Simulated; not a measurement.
# SrCa3: the cost of one run

Method: DFT PBE, scalar-relativistic, plane waves, PAW.

### 1 Starting point

The structure is tetragonal, space group I4/mmm (No. 139). The conventional cell has a = 5.732 Å, b = 5.732 Å, c = 11.328 Å, α = 90.00°, β = 90.00°, γ = 90.00°. Around Sr (site symmetry 4/mmm) lie 12 Ca at 4.03 to 4.05 Å. Around Ca (site symmetry -4m2) lie 4 Sr at 4.03 Å and 8 Ca at 4.03 to 4.05 Å. Ca (site symmetry 4/mmm) has 8 Ca at 4.03 Å and 4 Sr at 4.05 Å as nearest neighbours.

As a file:

```cif
data_structure
_symmetry_space_group_name_H-M 'I4/mmm'
_symmetry_Int_Tables_number 139
_cell_length_a 5.7321
_cell_length_b 5.7321
_cell_length_c 11.3279
_cell_angle_alpha 90.000
_cell_angle_beta 90.000
_cell_angle_gamma 90.000
_cell_volume 372.20
loop_
_atom_site_label
_atom_site_type_symbol
_atom_site_symmetry_multiplicity
_atom_site_Wyckoff_symbol
_atom_site_fract_x
_atom_site_fract_y
_atom_site_fract_z
_atom_site_occupancy
Sr1 Sr 2 a 0.00000 0.00000 0.00000 1
Ca1 Ca 4 d 0.00000 0.50000 0.25000 1
Ca2 Ca 2 b 0.50000 0.50000 0.00000 1
```

The structure comes from the Materials Project (structure only).

### 2 The base run

Contents of input.yaml:

```yaml
crystal:
  lattice:
    - [5.73205514, 0.0, 0.0]
    - [0.0, 5.73205514, 0.0]
    - [-2.86602757, -2.86602757, 5.66395689]
  atoms:
    - { symbol: Sr, position: [0.0, 0.0, 0.0] }
    - { symbol: Ca, position: [0.25, 0.75, 0.5] }
    - { symbol: Ca, position: [0.75, 0.25, 0.5] }
    - { symbol: Ca, position: [0.5, 0.5, 0.0] }
basis:
  ecutwfc: 420
  fft_grid_basis: typed
kpoints:
  mp_grid: { grid: [8, 8, 8] }
hamiltonian:
  xc: pbe
  pseudopotentials: { kind: paw }
scf:
  occupations: { method: gaussian, width: 0.05 }
output:
  forces: true
  stress: true
  eigenvalues: true
  bader: true
  write_density: true
  volumetric_format: npy
  elf: true
```

Run with:

```bash
> dft run input.yaml --threads 1 --pin off --max-ram 2560MiB --backend cpu --events-out ev --progress --plain --runs-dir out
```

Q: Estimate wall time and peak memory on 1 thread of Arm Neoverse N1, shared host.

About 60 s, with a peak of 0.48 GiB.
